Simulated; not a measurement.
# BiS: one candidate structure

Aim: relax BiS from this start, tenorite type (C2/c, No. 15), and see where it ends.

Computed with an electronic-structure code (DFT PBE, scalar-relativistic, plane waves, PAW, unless a step's input says otherwise).

### 1 The system as given

The structure is monoclinic, space group C2/c (No. 15). The conventional cell has a = 7.484 Å, b = 5.469 Å, c = 8.195 Å, α = 90.00°, β = 99.54°, γ = 90.00°. Bi (site symmetry -1) is surrounded by 4 S at 3.12 to 3.13 Å. S (site symmetry 2) has 4 Bi at 3.12 to 3.13 Å as nearest neighbours.

Coordinates:

```cif
data_structure
_symmetry_space_group_name_H-M 'P 1'
_symmetry_Int_Tables_number 1
_cell_length_a 4.6346
_cell_length_b 4.6346
_cell_length_c 8.1951
_cell_angle_alpha 97.690
_cell_angle_beta 97.690
_cell_angle_gamma 72.315
_cell_volume 165.39
loop_
_atom_site_label
_atom_site_type_symbol
_atom_site_fract_x
_atom_site_fract_y
_atom_site_fract_z
_atom_site_occupancy
Bi1 Bi 0.00000 0.50000 0.00000 1
Bi2 Bi 0.50000 0.00000 0.50000 1
S1 S 0.58160 0.41840 0.25000 1
S2 S 0.41840 0.58160 0.75000 1
```

### 2 Probe: one point at the start

File input.yaml:

```yaml
crystal:
  lattice:
    - [3.741961742, -2.7344275377, 0.0]
    - [3.741961742, 2.7344275377, 0.0]
    - [-1.3582337637, 0.0, 8.0817968854]
  atoms:
    - { symbol: Bi, position: [0.0, 0.5, 0.0] }
    - { symbol: Bi, position: [0.5, 0.0, 0.5] }
    - { symbol: S, position: [0.5816, 0.4184, 0.25] }
    - { symbol: S, position: [0.4184, 0.5816, 0.75] }
basis:
  ecutwfc: 420
kpoints:
  mp_grid: { grid: [4, 4, 2] }
hamiltonian:
  xc: pbe
scf:
  occupations: { method: gaussian, width: 0.1 }
  lower_state_search: "off"
output:
  forces: true
  stress: true
  eigenvalues: true
```

Launch:

```console
$ dft run input.yaml --threads 1 --pin off --max-ram 2560MiB --backend cpu --events-out ev --progress --plain --runs-dir out
```

The program printed (excerpt; [...] marks lines left out):

```text
[...]
SCF converged after 7 iterations
Free energy (F): -26595.840910 eV
[...]
E sigma→0 (E₀):  -26595.829045 eV
Entropy (-TS):   -0.023732 eV (-5.933 meV/atom)
Fermi energy:    3.984895 eV
[...]
--- Forces (eV/Å), atoms counted from 1 ---
  atom   1  Bi     0.00000000    -0.00000000    -0.00000000
  atom   2  Bi     0.00000000     0.00000000     0.00000000
  atom   3  S      0.00000000     0.53979339    -0.00000000
  atom   4  S      0.00000000    -0.53979339     0.00000000
[...]
--- Stress (GPa, compression-positive) ---
       -9.870883       0.000000       0.903411
        0.000000      -5.518629       0.000000
        0.903411       0.000000      -9.004995
  P = ⅓ Tr σ = -8.1315 GPa (-81.315 kbar)
--- Band table (eV; the first three rows and the last of 14) ---
  k-point 0: bands = ["-19.3972", "-19.3969", "-19.3820", "-19.3806", "-19.3346", "-19.3335", "-19.3094", "-19.3087", "-19.2947", "-19.2931", "-8.6406", "-7.7279", "-6.7107", "-5.3502", "1.3637", "1.6457", "1.6665", "2.4223", "2.4539", "2.5280", "3.6575", "4.5662", "4.7461", "5.6887", [...]
[...]
```

It took 6.9 s on 1 thread of Intel Xeon Platinum 8259CL at 2.50GHz (Skylake/Cascade Lake), shared host; peak memory 0.45 GiB.

Read-out: pressure -8.1 GPa, largest force 0.54 eV/Å, gap on this mesh none (metal). With stress or forces this large, a rough relaxation on a coarse mesh goes ahead of the careful one.

### 3 Coarse relaxation

input.yaml: that of step 2 with these lines changed.

```diff
@@ -23 +23,6 @@
   eigenvalues: true
+relax:
+  adjacent_minimum: "off"
+  f_tol: 0.04
+  max_steps: 70
+  cell: { stress_tol: 0.4 }
```

Launch:

```console
$ dft run input.yaml --threads 1 --pin off --max-ram 2560MiB --backend cpu --events-out ev --progress --plain --runs-dir out
```

The program printed:

```text
Warning: RAYON_NUM_THREADS=1 ignored (pool sized by the plan → 1); use --threads N
Engine: dft, x86_64-unknown-linux-gnu
Pseudopotentials: kind: paw
Pseudopotential: Bi, paw, valence charge 15, recommended cutoff 420 eV (normal), Bi.paw
Pseudopotential: S, paw, valence charge 6, recommended cutoff 420 eV (normal), S.paw
Functional definition: PBE
  parameter kappa = 0.804
  parameter beta = 0.06672455060314922
  exchange = pbe_x(kappa = kappa, mu = beta*pi^2/3)
  correlation = pbe_c(beta = beta)
Crystal: 4 atoms, lattice volume = 165.388 Å³
Basis set: ecut = 420 eV, 3223 PW (Γ), exchange–correlation on 64×64×120 points (8 copies of the dense FFT grid, shifted against one another)
Bands: 26, of which v1, the nominal top of the filled ones, is band 21 counted from 1 (20 counted from 0)
Symmetry: 4 space group operations
Space group: C2/c (ITA 15), of the structure as read, at distance tolerance 5.5e-5 Å
k-points: 14 of 32
Non-local potential: Bi, projectors of the file, l = 0: 2, l = 1: 2, l = 2: 2, l = 3: 2
Non-local potential: S, projectors of the file, l = 0: 2, l = 1: 2, l = 2: 2
PAW form: soft (Blöchl's): semilocal exchange-correlation on the pseudo side does not see the compensation charge
PAW one-centre angular grid: Bi, 590 points (default); XC on 64 Gauss nodes
PAW one-centre angular grid: S, 110 points (default); XC on 64 Gauss nodes
Initial density: superposition of atomic densities (neutral atoms: chi_scale 0, normalization atom), corrected by the library's trained network
Initial wavefunctions: pseudopotential atomic-orbital guess
Functional: x = pbe(κ = 0.804, μ = 0.2195149727645171), c = pbe(β = 0.06672455060314922)
SCF iter   1: F=—  HF=-26595.845823 eV  |F-HF|=—  |Δ(HF+E_count)|=         —  Δρ=2.50e-3  dr2=2.87e-2  ethr=1.77e-3  ⟨swp⟩=6.2  Hψ=1695  notcnv=0
preconditioner: auto → LDOS  [metal: Δε(μ)=0.046 eV  Ē_g=6.924 eV  σ=0.100 eV  W_gap=0.25  n_scr=28 (ndim 8)  ℏωp=13.5 eV  f_vac=0.059  D(μ)=4.78/eV (n_scr^D=32)  β→1.0]
SCF iter   2: F=—  HF=-26595.841206 eV  |F-HF|=—  |Δ(HF+E_count)|=   4.62e-3  Δρ=1.03e-3  dr2=2.44e-3  ethr=6.84e-5  ⟨swp⟩=2.5  Hψ=615  notcnv=0
SCF iter   3: F=—  HF=-26595.841023 eV  |F-HF|=—  |Δ(HF+E_count)|=   1.83e-4  Δρ=5.65e-4  dr2=8.89e-4  ethr=5.80e-6  ⟨swp⟩=2.5  Hψ=668  notcnv=0
SCF iter   4: F=—  HF=-26595.840947 eV  |F-HF|=—  |Δ(HF+E_count)|=   7.69e-5  Δρ=1.16e-4  dr2=3.47e-5  ethr=2.12e-6  ⟨swp⟩=2.4  Hψ=552  notcnv=0
SCF iter   5: F=—  HF=-26595.840910 eV  |F-HF|=—  |Δ(HF+E_count)|=   3.64e-5  Δρ=5.22e-5  dr2=6.41e-6  ethr=8.27e-8  ⟨swp⟩=2.9  Hψ=714  notcnv=0
SCF iter   6: F=—  HF=-26595.840910 eV  |F-HF|=—  |Δ(HF+E_count)|=   1.53e-7  Δρ=1.28e-5  dr2=3.78e-7  ethr=1.53e-8  ⟨swp⟩=2.0  Hψ=516  notcnv=0
SCF iter   7: F=-26595.840910 eV  HF=-26595.840910 eV  |F-HF|=1.99e-8  |Δ(HF+E_count)|=   6.81e-8  Δρ=2.72e-6  dr2=1.74e-8  ethr=2.38e-10  ⟨swp⟩=6.6  Hψ=1718  notcnv=0
SCF 1 converged in 7 iterations: F = -26595.840910 eV  dr2 = 1.74e-8
relax step   1: F+E_penalty+E_count = -26595.84091037 eV  Δ(F+E_penalty+E_count) = +0.000e0 eV  max|allowed force component| = 5.398e-1 eV/Å  Δτ_max = 0.0000 Å  P = -8.132 GPa  Ω = 165.388 Å³  (7 SCF iters, dr2 threshold 1.00e-7 eV, accepted)
Crystal: 4 atoms, lattice volume = 147.495 Å³
Basis set: ecut = 420 eV, 2873 PW (Γ), exchange–correlation on 64×64×120 points (8 copies of the dense FFT grid, shifted against one another)
Initial density: handed on by an earlier stage of this run
Initial wavefunctions: those handed on with the density
iter 1 solved again at ethr=2.96e-5 eV; its pass at ethr=3.10e-3 eV (dr2=1.24e-2 eV) is discarded
SCF iter   1: F=—  HF=-26596.793906 eV  |F-HF|=—  |Δ(HF+E_count)|=         —  Δρ=2.45e-3  dr2=1.06e-2  ethr=2.96e-5  ⟨swp⟩=2.4  Hψ=2246  notcnv=0
preconditioner: auto → LDOS  [metal: Δε(μ)=0.051 eV  Ē_g=7.471 eV  σ=0.100 eV  W_gap=0.28  n_scr=26 (ndim 8)  ℏωp=14.3 eV  f_vac=0.017  D(μ)=4.65/eV (n_scr^D=34)  β→1.0]
SCF iter   2: F=—  HF=-26596.792437 eV  |F-HF|=—  |Δ(HF+E_count)|=   1.47e-3  Δρ=9.28e-4  dr2=1.10e-3  ethr=2.52e-5  ⟨swp⟩=2.0  Hψ=661  notcnv=0
SCF iter   3: F=—  HF=-26596.792727 eV  |F-HF|=—  |Δ(HF+E_count)|=   2.90e-4  Δρ=4.41e-4  dr2=4.08e-4  ethr=2.63e-6  ⟨swp⟩=2.0  Hψ=661  notcnv=0
SCF iter   4: F=—  HF=-26596.792630 eV  |F-HF|=—  |Δ(HF+E_count)|=   9.71e-5  Δρ=1.18e-4  dr2=2.68e-5  ethr=9.71e-7  ⟨swp⟩=2.0  Hψ=654  notcnv=0
SCF iter   5: F=—  HF=-26596.792655 eV  |F-HF|=—  |Δ(HF+E_count)|=   2.48e-5  Δρ=3.84e-5  dr2=5.36e-6  ethr=6.37e-8  ⟨swp⟩=2.0  Hψ=520  notcnv=0
SCF iter   6: F=-26596.792655 eV  HF=-26596.792655 eV  |F-HF|=1.45e-7  |Δ(HF+E_count)|=   7.59e-8  Δρ=1.19e-5  dr2=2.46e-7  ethr=9.52e-10  ⟨swp⟩=5.0  Hψ=1854  notcnv=0
SCF 2 converged in 6 iterations: F = -26596.792655 eV  dr2 = 2.46e-7
relax step   2: F+E_penalty+E_count = -26596.79265510 eV  Δ(F+E_penalty+E_count) = -9.517e-1 eV  max|allowed force component| = 3.199e-1 eV/Å  Δτ_max = 0.0673 Å  P = -6.552 GPa  Ω = 147.495 Å³  energy of the carried Pulay correction = +1.591e-3 eV  (6 SCF iters, dr2 threshold 4.00e-7 eV, accepted)
Crystal: 4 atoms, lattice volume = 132.804 Å³
Basis set: ecut = 420 eV, 2597 PW (Γ), exchange–correlation on 64×64×120 points (8 copies of the dense FFT grid, shifted against one another)
iter 1 solved again at ethr=2.83e-5 eV; its pass at ethr=3.10e-3 eV (dr2=1.19e-2 eV) is discarded
SCF iter   1: F=—  HF=-26597.356515 eV  |F-HF|=—  |Δ(HF+E_count)|=         —  Δρ=2.33e-3  dr2=1.03e-2  ethr=2.83e-5  ⟨swp⟩=2.1  Hψ=2257  notcnv=0
preconditioner: auto → Kerker (q_TF=auto, 2.252 Å⁻¹)  [metal: Δε(μ)=0.076 eV  Ē_g=8.034 eV  σ=0.100 eV  W_gap=0.36  n_scr=26 (ndim 8)  ℏωp=15.1 eV  f_vac=0.006  D(μ)=4.51/eV (n_scr^D=34)]
SCF iter   2: F=—  HF=-26597.355200 eV  |F-HF|=—  |Δ(HF+E_count)|=   1.31e-3  Δρ=1.48e-3  dr2=4.39e-3  ethr=2.44e-5  ⟨swp⟩=1.6  Hψ=449  notcnv=0
SCF iter   3: F=—  HF=-26597.354894 eV  |F-HF|=—  |Δ(HF+E_count)|=   3.06e-4  Δρ=3.95e-4  dr2=4.23e-4  ethr=1.05e-5  ⟨swp⟩=2.0  Hψ=457  notcnv=0
SCF iter   4: F=—  HF=-26597.354970 eV  |F-HF|=—  |Δ(HF+E_count)|=   7.56e-5  Δρ=1.47e-4  dr2=3.67e-5  ethr=1.01e-6  ⟨swp⟩=2.3  Hψ=496  notcnv=0
SCF iter   5: F=—  HF=-26597.355022 eV  |F-HF|=—  |Δ(HF+E_count)|=   5.20e-5  Δρ=3.98e-5  dr2=2.73e-6  ethr=8.74e-8  ⟨swp⟩=2.1  Hψ=536  notcnv=0
SCF iter   6: F=-26597.355027 eV  HF=-26597.355027 eV  |F-HF|=2.14e-7  |Δ(HF+E_count)|=   5.28e-6  Δρ=9.59e-6  dr2=2.06e-7  ethr=9.52e-10  ⟨swp⟩=7.1  Hψ=1835  notcnv=0
SCF 3 converged in 6 iterations: F = -26597.355027 eV  dr2 = 2.06e-7
relax step   3: F+E_penalty+E_count = -26597.35502715 eV  Δ(F+E_penalty+E_count) = -5.624e-1 eV  max|allowed force component| = 1.283e-1 eV/Å  Δτ_max = 0.0359 Å  P = -3.648 GPa  Ω = 132.804 Å³  energy of the carried Pulay correction = +3.040e-3 eV  (6 SCF iters, dr2 threshold 4.00e-7 eV, accepted)
[... 11 lines left out ...]
relax step   4: F+E_penalty+E_count = -26597.58957736 eV  Δ(F+E_penalty+E_count) = -2.346e-1 eV  max|allowed force component| = 7.982e-2 eV/Å  Δτ_max = 0.0189 Å  P = -0.765 GPa  Ω = 123.485 Å³  energy of the carried Pulay correction = +4.036e-3 eV  (6 SCF iters, dr2 threshold 4.00e-7 eV, accepted)
[... 11 lines left out ...]
relax step   5: F+E_penalty+E_count = -26597.73489630 eV  Δ(F+E_penalty+E_count) = -1.453e-1 eV  max|allowed force component| = 7.984e-2 eV/Å  Δτ_max = 0.1561 Å  P = -0.718 GPa  Ω = 123.562 Å³  energy of the carried Pulay correction = +4.027e-3 eV  (6 SCF iters, dr2 threshold 4.00e-7 eV, accepted)
[... 11 lines left out ...]
relax step   6: F+E_penalty+E_count = -26597.79318177 eV  Δ(F+E_penalty+E_count) = -5.829e-2 eV  max|allowed force component| = 5.614e-2 eV/Å  Δτ_max = 0.1909 Å  P = -0.406 GPa  Ω = 123.434 Å³  energy of the carried Pulay correction = +4.041e-3 eV  (6 SCF iters, dr2 threshold 4.00e-7 eV, accepted)
[... 10 lines left out ...]
relax step   7: F+E_penalty+E_count = -26597.80652019 eV  Δ(F+E_penalty+E_count) = -1.334e-2 eV  max|allowed force component| = 4.588e-2 eV/Å  Δτ_max = 0.0409 Å  P = +0.210 GPa  Ω = 121.836 Å³  energy of the carried Pulay correction = +4.219e-3 eV  (5 SCF iters, dr2 threshold 4.00e-7 eV, accepted)
[... 10 lines left out ...]
relax step   8: F+E_penalty+E_count = -26597.81242120 eV  Δ(F+E_penalty+E_count) = -5.901e-3 eV  max|allowed force component| = 4.321e-3 eV/Å  Δτ_max = 0.0494 Å  P = +0.009 GPa  Ω = 122.476 Å³  energy of the carried Pulay correction = +4.148e-3 eV  (5 SCF iters, dr2 threshold 1.32e-7 eV, accepted)
Basis set: ecut = 420 eV, 2403 PW (Γ), exchange–correlation on 54×54×108 points (8 copies of the dense FFT grid, shifted against one another)
Initial wavefunctions: pseudopotential atomic-orbital guess (no wavefunctions were taken with the density)
iter 1 solved again at ethr=2.91e-7 eV; its pass at ethr=3.10e-3 eV (dr2=1.22e-4 eV) is discarded
SCF iter   1: F=—  HF=-26597.810437 eV  |F-HF|=—  |Δ(HF+E_count)|=         —  Δρ=1.55e-4  dr2=4.78e-6  ethr=2.91e-7  ⟨swp⟩=3.3  Hψ=2748  notcnv=0
preconditioner: auto → LDOS  [insulator: Δε(μ)=0.270 eV  Ē_g=8.590 eV  σ=0.100 eV  W_gap=0.79  n_scr=28 (ndim 8)  ℏωp=15.7 eV  f_vac=0.021  D(μ)=2.67/eV (n_scr^D=16)  ε∞_Penn≈4.4  β→1.0]
SCF iter   2: F=—  HF=-26597.810284 eV  |F-HF|=—  |Δ(HF+E_count)|=   1.53e-4  Δρ=3.09e-5  dr2=7.54e-7  ethr=1.14e-8  ⟨swp⟩=2.0  Hψ=655  notcnv=0
SCF iter   3: F=—  HF=-26597.810279 eV  |F-HF|=—  |Δ(HF+E_count)|=   5.77e-6  Δρ=7.71e-6  dr2=6.45e-8  ethr=1.79e-9  ⟨swp⟩=2.0  Hψ=653  notcnv=0
SCF iter   4: F=-26597.810279 eV  HF=-26597.810279 eV  |F-HF|=3.27e-10  |Δ(HF+E_count)|=   1.64e-8  Δρ=1.41e-6  dr2=2.08e-9  ethr=6.10e-12  ⟨swp⟩=4.2  Hψ=1771  notcnv=0
SCF 9 converged in 4 iterations: F = -26597.810279 eV  dr2 = 2.08e-9
relax step   9: F+E_penalty+E_count = -26597.81027864 eV  Δ(F+E_penalty+E_count) = +2.143e-3 eV  max|allowed force component| = 4.197e-3 eV/Å  Δτ_max = 0.0000 Å  P = +0.005 GPa  Ω = 122.476 Å³  stress off target by 9.15e-2 GPa  SCF on the basis re-selected at this cell (its energy is not comparable with the rows above)  (4 SCF iters)
basis re-selected at this cell: Δ(F+E_penalty+E_count) = +2.143e-3 eV, ΔP = -0.004 GPa vs the last step (what re-selecting the basis moved, of the pressure what is left beyond the Pulay correction that the steps carried, after the strain that the cell walked since its last selection, with what the two solves' SCF thresholds leave and, on support functions, any second-order correction that the steps lacked; it is no measure of the basis error at this ecutwfc). The dense FFT grid was sized anew with the basis: this SCF ran on 27×27×54 points, the steps before it on 32×32×60, so part of this shift can come from that change (see relax.cell in the input reference). This SCF's stress stands 9.15e-2 GPa from its target on what of the cell is left free (relax.cell.stress_tol is 4.00e-1 GPa) and its largest allowed force component is 4.20e-3 eV/Å (relax.f_tol is 4.00e-2 eV/Å): within both
SCF converged after 4 iterations
Free energy (F): -26597.810279 eV
Harris-Foulkes:  -26597.810279 eV  (|F-HF|=3.27e-10)
Internal energy: -26597.796905 eV  (E = F + TS)
E sigma→0 (E₀):  -26597.803592 eV
Entropy (-TS):   -0.013373 eV (-3.343 meV/atom)
Fermi energy:    7.040379 eV
--- Per-component energies (eV) ---
  E_band       = -291.804595
  E_kinetic    = 813.551358
  E_local      = -3673.654202  (includes V_loc(G=0)·N_el)
  E_nonlocal   = 1180.254369
  E_hartree    = 1215.947603
  E_xc         = -495.937469
  E_vxc        = -461.809013  (∫ρ·V_xc dr)
  E_paw        = -22526.482219  (= ΣΔE_a)
  E_vpaw       = -582.040064  (= ΣTr[D̂ρ^β])
  E_aug_tail   = -0.000854  (compensation charges beyond the density's cutoff)
  E_ewald      = -3111.475492
  E_smearing   = -0.013373  (= −TS)
  E_closure    = 0.000000  (closes the sum)
  Σ components = -26597.810279   (vs F -26597.810279, Δ=0.00e0)
--- Forces (eV/Å), atoms counted from 1 ---
  atom   1  Bi    -0.00000000     0.00000000    -0.00000000
  atom   2  Bi    -0.00000000     0.00000000     0.00000000
  atom   3  S      0.00000000    -0.00419701     0.00000000
  atom   4  S      0.00000000     0.00419701     0.00000000
  max |Σ_I F_I| component: 3.79e-29 eV/Å
--- Stress (GPa, compression-positive) ---
       -0.059784       0.000000      -0.058746
        0.000000       0.058199       0.000000
       -0.058747       0.000000       0.017418
  P = ⅓ Tr σ = 0.0053 GPa (0.053 kbar)
--- Band table (eV; the first three rows and the last of 14) ---
  k-point 0: bands = ["-15.9578", "-15.9574", "-15.9430", "-15.9428", "-15.8435", "-15.8353", "-15.8343", "-15.8324", "-15.8219", "-15.8218", "-7.1167", "-5.7016", "-4.3504", "-1.0933", "3.2798", "3.9645", "3.9735", "5.3403", "5.3410", "5.9823", "7.9414", "8.2494", "8.2627", "9.8701", "10.9379", "11.0162"]
  k-point 1: bands = ["-15.9576", "-15.9576", "-15.9428", "-15.9428", "-15.8380", "-15.8380", "-15.8348", "-15.8348", "-15.8220", "-15.8220", "-6.6424", "-6.6424", "-2.6711", "-2.6711", "4.1894", "4.1894", "4.6932", "4.6932", "4.8825", "4.8825", "8.8503", "8.8503", "9.3647", "9.3647", "9.9532", "9.9532"]
  k-point 2: bands = ["-15.9590", "-15.9565", "-15.9424", "-15.9371", "-15.8405", "-15.8395", "-15.8330", "-15.8271", "-15.8213", "-15.8193", "-6.8160", "-5.5074", "-4.0993", "-1.7337", "3.1494", "3.3693", "4.1565", "4.1845", "4.9321", "5.4177", "7.7608", "8.5900", "9.0162", "9.9671", "10.4855", "10.6708"]
  k-point 13: bands = ["-15.9736", "-15.9736", "-15.9176", "-15.9176", "-15.8568", "-15.8568", "-15.8306", "-15.8306", "-15.7865", "-15.7865", "-5.2629", "-5.2629", "-3.3135", "-3.3135", "2.7150", "2.7150", "2.8331", "2.8331", "5.4603", "5.4603", "5.5399", "5.5399", "9.7605", "9.7605", "10.7362", "10.7362"]
--- Relaxed structure (8 steps of the walk, 8 accepted, 1 SCFs on fresh bases) ---
  F+E_penalty+E_count = -26597.81027864 eV   max|allowed force component| = 4.197e-3 eV/Å   (the final SCF, on the basis selected at the relaxed cell)
  cell:  # Å, volume = 122.4757 Å³
    - [2.8016378323197184, -2.782130213592763, 0.21743627386471345]
    - [2.8016378323197184, 2.782130213592763, 0.21743627386471345]
    - [-0.547307385224223, 1.407317170199257e-17, 7.814048340676873]
  atoms:
    - { symbol: Bi, position: [-1.0191500421363742e-17, 0.5, 0.0] }
    - { symbol: Bi, position: [0.5, 0.0, 0.5] }
    - { symbol: S, position: [0.4973529401401279, 0.502647059859872, 0.24999999999999994] }
    - { symbol: S, position: [0.502647059859872, 0.4973529401401279, 0.75] }
```

Wall time 63 s (1 thread of Intel Xeon Platinum 8259CL at 2.50GHz (Skylake/Cascade Lake), shared host); peak memory 0.48 GiB.

The steps of the relaxation:

```
step  energy from step 1 (eV/cell)  largest force component (eV/Å)  pressure (GPa)  volume (Å³)
   1                        0.0000                          0.5398           -8.13       165.39
   2                       -0.9517                          0.3199           -6.55       147.50
   3                       -1.5141                          0.1283           -3.65       132.80
   4                       -1.7487                          0.0798           -0.76       123.49
   5                       -1.8940                          0.0798           -0.72       123.56
   6                       -1.9523                          0.0561           -0.41       123.43
   7                       -1.9656                          0.0459            0.21       121.84
   8                       -1.9715                          0.0043            0.01       122.48
   9                       -1.9694                          0.0042            0.01       122.48
```

Step 1 is the start. Step 9 repeats the geometry before it on a plane-wave basis chosen anew for that cell, so its energy need not be comparable with the rows above.

Lengths and angles in the start's conventional setting:

|  | before | after | change |
| --- | --- | --- | --- |
| a (Å) | 7.484 | 5.620 | -24.9 % |
| b (Å) | 5.469 | 5.564 | +1.7 % |
| c (Å) | 8.195 | 7.833 | -4.4 % |
| β (°) | 99.54 | 89.57 | -10.0 % |
| volume (Å³/atom) | 41.35 | 30.62 | -25.9 % |
| shortest distance (Å) | 3.117 | 2.783 | -10.7 % |
| space group (0.01 Å) | C2/c | C2/c | same |

Forces and stress were held to the start's 4 operations: a distortion of lower symmetry was not tested.

[end of part 1 of 2]
